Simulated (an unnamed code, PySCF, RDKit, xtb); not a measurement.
# [CHBO2]−: from the formula to a structure

Task: start from the formula [CHBO2]− (charge -1, odd number of electrons), draw up candidate structures, narrow them down in stages, and characterise the one that lies lowest at 298.15 K.

The funnel: GFN2-xTB relaxations, single points with a density functional, relaxations at PBE0-D3(BJ)/def2-SVPD, harmonic vibrations, and a last energy at a higher level. All values are calculated.

6 further runs of the same task are left out: 6 set aside as unsound or not needed.

**1. Possible bonding patterns**

A program enumerates the bonding patterns with one Lewis structure each (two rings at most, one unusual centre or charged pair), with their diastereomers. O–O, O–halogen and N–halogen bonds and N–N–N chains are not drawn. That gives 23 candidates.

c040 [BH]C(=O)[O-]; c060 [O-]/B=[C]/O; c074 [O-][C]1BO1; c110 [O-][B@@H-]1[C]=[O+]1; c120 [O-][C@@H]1[B]O1; c181 [O-]/[C]=B\O; c218 O=[C]B[O-]; c232 O1[BH-]2O[C]12; c313 [BH]O[C-]=O; c330 [O-]/B=[C]\O; c473 [B]=C([O-])O; c488 [CH]O[B][O-]; c601 [O-]B1[CH]O1; c646 [B]C([O])[O-]; c659 [CH+]=[B-]([O])[O-]; c685 [C]=[B-]([O])O; c738 [O-][B-]1=[C][OH+]1; c778 O=C[B][O-]; c795 O[C-]1[B]O1; c806 [B]O[CH][O-]; c816 [B]1O[CH-]O1; c877 O[B-]1=[C]O1; c925 [O-]/[C]=B/O.

Candidates are built by distance geometry, with a force field where one applies, in up to four conformers (letters a to d). 6 starts with atoms placed at random are added, to find patterns that the rules miss.

**2. First filter: tight binding**

All 56 starts are relaxed the same way. One of them, c330a (enumerated, embedded by distance geometry and UFF), in full:

start.xyz

```xyz
5
c330a
C     -0.914319    -0.201552     0.660517
B     -0.445707     0.913613    -0.144649
O     -0.560377     2.486019    -0.556434
O     -2.244015    -0.205439     0.939219
H     -2.840969     0.539363     0.515211
```

Run with:

```bash
$ xtb start.xyz --gfn 2 --opt --chrg -1 --uhf 1
```

Standard output, cut to the lines that bear on the results:

```text
* xtb version 6.7.1
[...]
          :  # basis functions                  17          :
[...]
          :  # electrons                        21          :
[...]
          :  Hamiltonian                  GFN2-xTB          :
[...]
          :  net charge                         -1          :
          :  unpaired electrons                  1          :
[...]
   *** convergence criteria satisfied after 14 iterations ***
[...]
   *** GEOMETRY OPTIMIZATION CONVERGED AFTER 16 ITERATIONS ***
[...]
   *** convergence criteria satisfied after 3 iterations ***
[...]
         ::                     SUMMARY                     ::
         :::::::::::::::::::::::::::::::::::::::::::::::::::::
         :: total energy             -12.116753527083 Eh    ::
         :: gradient norm              0.000617080721 Eh/a0 ::
         :: HOMO-LUMO gap              4.065313774143 eV    ::
         ::.................................................::
         :: SCC energy               -12.203113178210 Eh    ::
         :: -> isotropic ES            0.233867800129 Eh    ::
         :: -> anisotropic ES          0.005568555935 Eh    ::
         :: -> anisotropic XC         -0.002329195364 Eh    ::
         :: -> dispersion             -0.002057016192 Eh    ::
         :: repulsion energy           0.086359651127 Eh    ::
         :: add. restraining           0.000000000000 Eh    ::
         :: total charge              -1.000000000000 e     ::
         :::::::::::::::::::::::::::::::::::::::::::::::::::::
[...]
        11        1.0000           -0.0330030              -0.8981 (HOMO)
        12                          0.1163945               3.1673 (LUMO)
[...]
     #   Z          covCN         q      C6AA      α(0)
     1   6          1.755    -0.299    40.553    10.298
     2   5          1.696     0.259    36.753    12.776
     3   8          0.789    -0.669    27.922     7.083
     4   8          1.653    -0.481    22.482     6.401
     5   1          0.804     0.190     1.170     1.699
[...]
     #   Z sym  total        # sym  WBO       # sym  WBO       # sym  WBO
 ---------------------------------------------------------------------------
     1   6      2.786 --     2      1.586     4      1.027     3      0.158
     2   5      3.442 --     3      1.822     1      1.586
     3   8      2.002 --     2      1.822     1      0.158
     4   8      2.013 --     1      1.027     5      0.940
     5   1      0.964 --     4      0.940
 ---------------------------------------------------------------------------
[...]
molecular dipole:
                 x           y           z       tot (Debye)
 q only:        1.252      -1.840      -0.114
   full:        0.783      -1.496      -0.227       4.332
molecular quadrupole (traceless):
[...]
          | TOTAL ENERGY              -12.116753527083 Eh   |
          | GRADIENT NORM               0.000617080721 Eh/α |
          | HOMO-LUMO GAP               4.065313774143 eV   |
           -------------------------------------------------
[...]
```

**3. The minima found**

52 of the 56 relaxations converged; 37 ended on a minimum already found. 15 distinct structures remain:

| label | start | SMILES after | spin | energy (kcal/mol) | note |
| --- | --- | --- | --- | --- | --- |
| c120a | drawn | O=C[B][O-] | doublet | 0.0 | bonds changed |
| c601a | drawn | [O-]B1[CH]O1 | doublet | 20.7 |  |
| c074a | drawn and random | O=[C]B[O-] | doublet | 21.3 | bonds changed |
| c074b | drawn | O=[C]B[O-] | doublet | 22.8 | bonds changed |
| c074c | drawn | [O-][C]1BO1 | doublet | 30.0 |  |
| c488a | drawn | [CH]O[B][O-] | doublet | 30.2 |  |
| c232b | drawn | O1[BH-]2O[C]12 | doublet | 51.3 |  |
| c060b | drawn and random | [O-]/B=[C]/O | doublet | 53.7 |  |
| c738a | drawn | [O][B][C][OH] ‡ | doublet | 55.2 | bonds changed |
| c816a | drawn | [B]1[O][CH][O]1 ‡ | doublet | 62.9 |  |
| c806c | drawn | [B]O[CH][O-] | doublet | 65.3 |  |
| c313b | drawn | [BH]O[C-]=O | doublet | 67.5 |  |
| c181b | drawn | O[B-]1=[C]O1 | doublet | 76.0 | bonds changed |
| c874 | random and drawn | O[B-]1=[C]O1 | doublet | 79.1 |  |
| c795a | drawn | O[C-]1[B]O1 | doublet | 111.1 |  |

‡ marks the bonded skeleton alone, with all bonds drawn single: no Lewis structure was assigned that passes a check against the bond lengths.

GFN2-xTB has no spin polarisation, so it can't rank spin states and is rough for open shells.

**4. Single points on the low minima**

A choice of the minima (the low ones first, few conformers of a pattern, up to a cap) and the lowest that fell apart get a single point at r2SCAN-D4/def2-SVPD on the tight-binding geometry, and one at HF/STO-3G for comparison. The first, c120a:

input.yaml

```yaml
crystal:
  periodic: [false, false, false]
  atoms:
    - {symbol: C, position_ang: [-2.051775, -0.943177, -0.442569]}
    - {symbol: B, position_ang: [-1.626155, -1.404711, 0.898687]}
    - {symbol: O, position_ang: [-1.578343, -1.253315, -1.610116]}
    - {symbol: O, position_ang: [-1.345337, -1.730698, 2.051629]}
    - {symbol: H, position_ang: [-2.913681, -0.215571, -0.435139]}
basis:
  gaussian:
    orbitals: def2-SVPD
total_charge: -1
magnetization:
  spin_polarized: true
  initial_magnetization: 1
hamiltonian:
  xc: r2scan
  dispersion: d4
scf:
  lower_state_search: off
```

Run with:

```bash
$ dft run input.yaml --threads 2 --pin off --max-ram 4350MiB --events-out events.jsonl --progress --plain --runs-dir runs
```

Standard output, cut to the lines that bear on the results:

```text
Warning: RAYON_NUM_THREADS=2 ignored (pool sized by the plan → 2); use --threads N
Functional definition: r2SCAN
  name "r2SCAN"
[...]
762 factors; their error is unknown
[...]
mean field -5817.73410193 eV, -213.7977848442 hartree, gradient 2.5e-6 eV, S^2 0.754685; 0 other end points of the search recorded, 0 dependent functions left out
reference -5817.73411917 eV, -213.7977854778 hartree; 15, 14 occupied and 79, 80 virtual orbitals, 762 factors
Total energy: -5817.75442535 eV, -213.7985317160 hartree
Checks for a lower state left out: stability, starts, cluster_reference, orbital_swaps, neighbouring_geometries, increment
```

It took 1.4 s on 2 threads of Arm Neoverse V2, shared host.

Relative energies in kcal/mol, each column from its lowest structure that stays in one piece:

| label | SMILES | spin | GFN2-xTB | HF/STO-3G | r2SCAN-D4/def2-SVPD |
| --- | --- | --- | --- | --- | --- |
| c120a | O=C[B][O-] | doublet | 0.0 | 0.0 | 0.0 |
| c074a | O=[C]B[O-] | doublet | 21.3 | 5.4 | 12.7 |
| c074b | O=[C]B[O-] | doublet | 22.8 | 12.7 | 15.8 |
| c601a | [O-]B1[CH]O1 | doublet | 20.7 | 11.1 | 18.6 |
| c074c | [O-][C]1BO1 | doublet | 30.0 | 45.7 | 36.8 |

**5. A second chance for lost patterns**

Some ordinary bonding patterns rearranged or fell apart under GFN2-xTB. Their starts are relaxed at r2SCAN-D4/def2-SVPD instead (label ending in r). The first, c181ar:

input.yaml

```yaml
crystal:
  periodic: [false, false, false]
  atoms:
    - symbol: C
      position_ang: [-2.609189, -0.914061, 0.869391]
    - symbol: B
      position_ang: [-1.477827, -1.534527, -0.126352]
    - symbol: O
      position_ang: [-2.240139, 0.230768, 0.179239]
    - symbol: O
      position_ang: [-0.098443, -2.317848, -1.002992]
    - symbol: H
      position_ang: [-0.744885, -1.858678, -1.677564]
basis:
  gaussian:
    orbitals: def2-SVPD
total_charge: -1
magnetization:
  spin_polarized: true
  initial_magnetization: 1
hamiltonian:
  xc: {name: r2SCAN}
  dispersion: d4
relax:
  f_tol: 0.01
```

Run with:

```bash
$ dft run input.yaml --threads 2 --pin off --max-ram 4350MiB --events-out events.jsonl --progress --plain --runs-dir runs
```

Standard output, cut to the lines that bear on the results:

```text
Warning: RAYON_NUM_THREADS=2 ignored (pool sized by the plan → 2); use --threads N
[...]
[... 2 set-up lines as earlier in the session ...]
[...]
762 factors; their error is unknown
[...]
mean field -5811.60520247 eV, -213.5725519434 hartree, gradient 2.0e-5 eV, S^2 0.866425; 7 other end points of the search recorded, 0 dependent functions left out
[...]
reference -5811.60522243 eV, -213.5725526769 hartree; 15, 14 occupied and 79, 80 virtual orbitals, 762 factors
relax step   1: F+E_penalty+E_count = -5811.62493221 eV  Δ(F+E_penalty+E_count) = +0.000e0 eV  max|allowed force component| = 3.939e0 eV/Å  Δτ_max = 0.0000 Å  (149 SCF iters, accepted)
[...]
relax step   5: F+E_penalty+E_count = -5814.16393917 eV  Δ(F+E_penalty+E_count) = -4.005e-1 eV  max|allowed force component| = 1.062e0 eV/Å  Δτ_max = 0.1333 Å  (54 SCF iters, accepted)
[...]
relax step  16: F+E_penalty+E_count = -5815.29889419 eV  Δ(F+E_penalty+E_count) = -3.021e-5 eV  max|allowed force component| = 1.807e-3 eV/Å  Δτ_max = 0.0024 Å  (41 SCF iters, accepted)
762 factors; their error is unknown
[...]
mean field -5815.27962722 eV, -213.7075845621 hartree, gradient 1.4e-5 eV, S^2 0.760204; 1 other end points of the search recorded, 0 dependent functions left out
[...]
reference -5815.27964344 eV, -213.7075851585 hartree; 15, 14 occupied and 79, 80 virtual orbitals, 762 factors
Total energy: -5815.29891041 eV, -213.7082932065 hartree
Atom 0 at    -2.417758    -1.062981     1.112020 Å, force    -0.001169     0.001139     0.001221 eV/Å
Atom 1 at    -1.561262    -1.364560    -0.078972 Å, force     0.000022    -0.000838    -0.000007 eV/Å
Atom 2 at    -1.985263    -0.108075    -0.302573 Å, force     0.001152    -0.001807    -0.000381 eV/Å
Atom 3 at    -0.729265    -2.181235    -0.851390 Å, force    -0.000222     0.000855     0.000126 eV/Å
Atom 4 at    -0.476934    -1.677496    -1.637364 Å, force     0.000218     0.000651    -0.000958 eV/Å
Dipole moment:     0.683814    -0.261127    -0.935909 e Å
```

Wall time 50 s (2 threads of Arm Neoverse V2, shared host).

Energies at r2SCAN-D4/def2-SVPD after that relaxation, from the lowest structure of the screen (which was not relaxed at this level):

| label | SMILES | spin | energy (kcal/mol) |
| --- | --- | --- | --- |
| c181ar | [C]=[B-]([O])O | doublet | 56.6 |
| c473ar | [B]=C([O-])O | doublet | 84.3 |

**6. Refinement at PBE0-D3(BJ)/def2-SVPD**

4 candidates are relaxed at PBE0-D3(BJ)/def2-SVPD (chosen among the lowest in one piece). The first, c120a:

input.yaml

```yaml
crystal:
  periodic: [false, false, false]
  atoms:
    - {symbol: C, position_ang: [-2.051775, -0.943177, -0.442569]}
    - {symbol: B, position_ang: [-1.626155, -1.404711, 0.898687]}
    - {symbol: O, position_ang: [-1.578343, -1.253315, -1.610116]}
    - {symbol: O, position_ang: [-1.345337, -1.730698, 2.051629]}
    - {symbol: H, position_ang: [-2.913681, -0.215571, -0.435139]}
basis:
  gaussian: {orbitals: def2-SVPD}
total_charge: -1
magnetization: {spin_polarized: true, initial_magnetization: 1}
hamiltonian: {xc: pbe0, dispersion: d3bj}
relax: {f_tol: 0.003}
```

Run with:

```bash
$ dft run input.yaml --threads 2 --pin off --max-ram 4350MiB --events-out events.jsonl --progress --plain --runs-dir runs
```

Standard output, cut to the lines that bear on the results:

```text
Warning: RAYON_NUM_THREADS=2 ignored (pool sized by the plan → 2); use --threads N
[...]
Functional definition: PBE0
  name "PBE0"
[...]
762 factors; their error is unknown
[...]
mean field -5814.28694814 eV, -213.6711042787 hartree, gradient 3.1e-5 eV, S^2 0.754811; 0 other end points of the search recorded, 0 dependent functions left out
[...]
reference -5814.28697862 eV, -213.6711053989 hartree; 15, 14 occupied and 79, 80 virtual orbitals, 762 factors
relax step   1: F+E_penalty+E_count = -5814.34649720 eV  Δ(F+E_penalty+E_count) = +0.000e0 eV  max|allowed force component| = 1.364e0 eV/Å  Δτ_max = 0.0000 Å  (33 SCF iters, accepted)
[...]
relax step   6: F+E_penalty+E_count = -5814.37149449 eV  Δ(F+E_penalty+E_count) = -1.362e-4 eV  max|allowed force component| = 2.983e-2 eV/Å  Δτ_max = 0.0031 Å  (38 SCF iters, accepted)
[...]
relax step   7: F+E_penalty+E_count = -5814.37150928 eV  Δ(F+E_penalty+E_count) = -1.479e-5 eV  max|allowed force component| = 2.550e-3 eV/Å  Δτ_max = 0.0015 Å  (27 SCF iters, accepted)
762 factors; their error is unknown
[...]
mean field -5814.31197317 eV, -213.6720239318 hartree, gradient 1.7e-5 eV, S^2 0.754588; 1 other end points of the search recorded, 0 dependent functions left out
[...]
reference -5814.31200342 eV, -213.6720250435 hartree; 15, 14 occupied and 79, 80 virtual orbitals, 762 factors
Total energy: -5814.37153953 eV, -213.6742129553 hartree
Atom 0 at    -2.075887    -0.921625    -0.453766 Å, force     0.000776    -0.000538    -0.001666 eV/Å
Atom 1 at    -1.642753    -1.391810     0.906896 Å, force    -0.000544     0.000369     0.001088 eV/Å
Atom 2 at    -1.553483    -1.277846    -1.573232 Å, force    -0.001593     0.001157     0.002550 eV/Å
Atom 3 at    -1.311124    -1.758871     2.041091 Å, force    -0.000318     0.000429    -0.002006 eV/Å
Atom 4 at    -2.932044    -0.197320    -0.458497 Å, force     0.001679    -0.001417     0.000034 eV/Å
Dipole moment:    -0.193343     0.152255     0.147030 e Å
```

Run time: 12 s. Hardware: 2 threads of Arm Neoverse V2, shared host.

Energy change by step (eV): 0.0000, -0.0175, -0.0094, -0.0246, -0.0249, -0.0250, -0.0250.

After the run. Bond lengths: C1–B2 1.503 Å, C1–O3 1.286 Å, B2–O4 1.237 Å, C1–H5 1.121 Å. Angles: C1–B2–O4 178.4°, B2–C1–O3 125.8°, B2–C1–H5 115.2°, O3–C1–H5 119.0°.

**7. Ranking at PBE0-D3(BJ)/def2-SVPD**

| label | spin | r2SCAN-D4/def2-SVPD (kcal/mol) | PBE0-D3(BJ)/def2-SVPD, relaxed (kcal/mol) | time | note |
| --- | --- | --- | --- | --- | --- |
| c120a | doublet | 0.0 | 0.0 | 12 s |  |
| c074a | doublet | 12.7 | 13.0 | 19 s |  |
| c074b | doublet | 15.8 | 13.0 | 33 s | same minimum as c074a |
| c601a | doublet | 18.6 | 18.1 | 17 s |  |

c120a: Bond lengths: C1–B2 1.503 Å, C1–O3 1.286 Å, B2–O4 1.237 Å, C1–H5 1.121 Å. Angles: C1–B2–O4 178.4°, B2–C1–O3 125.8°, B2–C1–H5 115.2°, O3–C1–H5 119.0°.

c074a: Bond lengths: C1–B2 1.624 Å, C1–O3 1.192 Å, B2–O4 1.281 Å, B2–H5 1.254 Å. Angles: C1–B2–O4 122.9°, B2–C1–O3 140.7°, C1–B2–H5 108.1°, O4–B2–H5 128.9°.

c074b: Bond lengths: C1–B2 1.624 Å, C1–O3 1.192 Å, B2–O4 1.281 Å, B2–H5 1.254 Å. Angles: C1–B2–O4 122.9°, B2–C1–O3 140.7°, C1–B2–H5 108.1°, O4–B2–H5 128.9°.

c601a: Bond lengths: C1–B2 1.510 Å, B2–O3 1.265 Å, C1–O4 1.403 Å, B2–O4 1.501 Å, C1–H5 1.099 Å. Angles: C1–B2–O3 164.3°, C1–B2–O4 55.5°, O3–B2–O4 140.2°, B2–C1–O4 61.9°, C1–O4–B2 62.5°, B2–C1–H5 152.4°, O4–C1–H5 119.0°.

**8. Are they minima? Harmonic frequencies**

The lowest few in one piece go on as finalists. Harmonic vibrations at PBE0-D3(BJ)/def2-SVPD test each finalist and give the zero-point energy and the thermal terms. The first, c120a:

input.yaml

```yaml
crystal:
  periodic: [false, false, false]
  atoms:
    - {symbol: C, position_ang: [-2.075887, -0.921625, -0.453766]}
    - {symbol: B, position_ang: [-1.642753, -1.391810, 0.906896]}
    - {symbol: O, position_ang: [-1.553483, -1.277846, -1.573232]}
    - {symbol: O, position_ang: [-1.311124, -1.758871, 2.041091]}
    - {symbol: H, position_ang: [-2.932044, -0.197320, -0.458497]}
basis:
  gaussian: {orbitals: def2-SVPD}
total_charge: -1
magnetization: {spin_polarized: true, initial_magnetization: 1}
hamiltonian: {xc: {name: PBE0}, dispersion: d3bj}
scf: {lower_state_search: "off"}
phonons: {}
```

Run with:

```bash
$ dft run input.yaml --threads 2 --pin off --max-ram 4350MiB --events-out events.jsonl --progress --plain --runs-dir runs
```

Standard output, cut to the lines that bear on the results:

```text
Warning: RAYON_NUM_THREADS=2 ignored (pool sized by the plan → 2); use --threads N
[... 2 set-up lines as earlier in the session ...]
[...]
762 factors; their error is unknown
[...]
mean field -5814.31197231 eV, -213.6720239002 hartree, gradient 9.2e-6 eV, S^2 0.754588; 0 other end points of the search recorded, 0 dependent functions left out
[...]
reference -5814.31200253 eV, -213.6720250109 hartree; 15, 14 occupied and 79, 80 virtual orbitals, 762 factors
[...]
762 factors; their error is unknown
mean field -5814.31182430 eV, -213.6720184608 hartree, gradient 2.3e-6 eV, S^2 0.754584; 0 other end points of the search recorded, 0 dependent functions left out
[...]
reference -5814.31185452 eV, -213.6720195715 hartree; 15, 14 occupied and 79, 80 virtual orbitals, 762 factors
[...]
762 factors; their error is unknown
[...]
mean field -5814.31195977 eV, -213.6720234394 hartree, gradient 1.3e-6 eV, S^2 0.754587; 0 other end points of the search recorded, 0 dependent functions left out
[...]
reference -5814.31198999 eV, -213.6720245500 hartree; 15, 14 occupied and 79, 80 virtual orbitals, 762 factors
Total energy: -5814.37153864 eV, -213.6742129225 hartree
Atom 0 at    -2.075887    -0.921625    -0.453766 Å, force     0.000797    -0.000548    -0.001648 eV/Å
Atom 1 at    -1.642753    -1.391810     0.906896 Å, force    -0.000563     0.000398     0.001024 eV/Å
Atom 2 at    -1.553483    -1.277846    -1.573232 Å, force    -0.001604     0.001161     0.002557 eV/Å
Atom 3 at    -1.311124    -1.758871     2.041091 Å, force    -0.000309     0.000411    -0.001964 eV/Å
Atom 4 at    -2.932044    -0.197320    -0.458497 Å, force     0.001679    -0.001422     0.000031 eV/Å
Dipole moment:    -0.193343     0.152255     0.147030 e Å
Vibrations: 200.12 375.51 610.45 620.13 861.64 1314.10 1467.03 1906.30 2830.40 cm⁻¹, zero-point energy 0.631431 eV
Checks for a lower state left out: stability, starts, cluster_reference, orbital_swaps, neighbouring_geometries, increment
```

Wall time 17 s (2 threads of Arm Neoverse V2, shared host).

**9. Zero-point energy and free-energy terms**

At 298.15 K and 1 atm, ideal gas, rigid rotor and harmonic oscillator:

| label | SMILES | spin | point group | lowest mode (cm⁻¹) | zero-point (kcal/mol) | G − E (kcal/mol) |
| --- | --- | --- | --- | --- | --- | --- |
| c120a | O=C[B][O-] | doublet | Cs | 200 | 14.6 | -2.2 |
| c074a | O=[C]B[O-] | doublet | C1 | 139 | 12.9 | -4.6 |
| c601a | [O-]B1[CH]O1 | doublet | C1 | 358 | 14.1 | -2.8 |

Chiral structures get −RT ln 2 for their mirror image.

**10. Energies at the top level**

Each finalist gets a single point at CCSD(T)/def2-SVPD + MP2/def2-TZVPPD - MP2/def2-SVPD.

c120a, CCSD(T)/def2-SVPD:

Edit input.yaml of step 8 so:

```diff
@@ -12,4 +12,3 @@
 magnetization: {spin_polarized: true, initial_magnetization: 1}
-hamiltonian: {xc: {name: PBE0}, dispersion: d3bj}
-scf: {lower_state_search: "off"}
-phonons: {}
+correlation: {method: ccsd_t, frozen_orbitals: {H: 0, O: 1, C: 1, B: 1}}
+scf: {omitted_lower_state_checks: [cluster_reference]}
```

Run with:

```bash
$ dft run input.yaml --threads 2 --pin off --max-ram 4350MiB --events-out events.jsonl --progress --plain --runs-dir runs
```

Standard output, cut to the lines that bear on the results:

```text
Warning: RAYON_NUM_THREADS=2 ignored (pool sized by the plan → 2); use --threads N
Functional definition: HF
  name "HF"
[...]
924 factors; integrals over basis functions are off by at most 1.1e-3 eV
[...]
mean field -5788.93827166 eV, -212.7395576001 hartree, gradient 4.0e-6 eV, S^2 0.775482; 5 other end points of the search recorded, 0 dependent functions left out
4 core orbitals not correlated: weight in the atoms' cores, before any rotation towards them, 1.000 or more for the frozen orbitals, at most 0.000 for the correlated occupied ones
reference -5788.93827166 eV, -212.7395576001 hartree; 11, 10 occupied and 79, 80 virtual orbitals, 924 factors
second order -16.19840219 eV of doubles, -0.00000000 eV of singles
cycle   1  -15.92348384 eV  change    2.7e-1 eV  update   1.3e-1
[...]
cycle  12  -16.56305291 eV  change   -1.3e-5 eV  update   8.7e-6
perturbative correction -0.63961789 eV, -0.0235055238 hartree
Total energy: -5806.14094245 eV, -213.3717440914 hartree
Checks for a lower state left out: cluster_reference
```

Wall time 6.9 s (2 threads of Arm Neoverse V2, shared host); peak memory 0.56 GiB.

(Continued in part 2 of 2.)
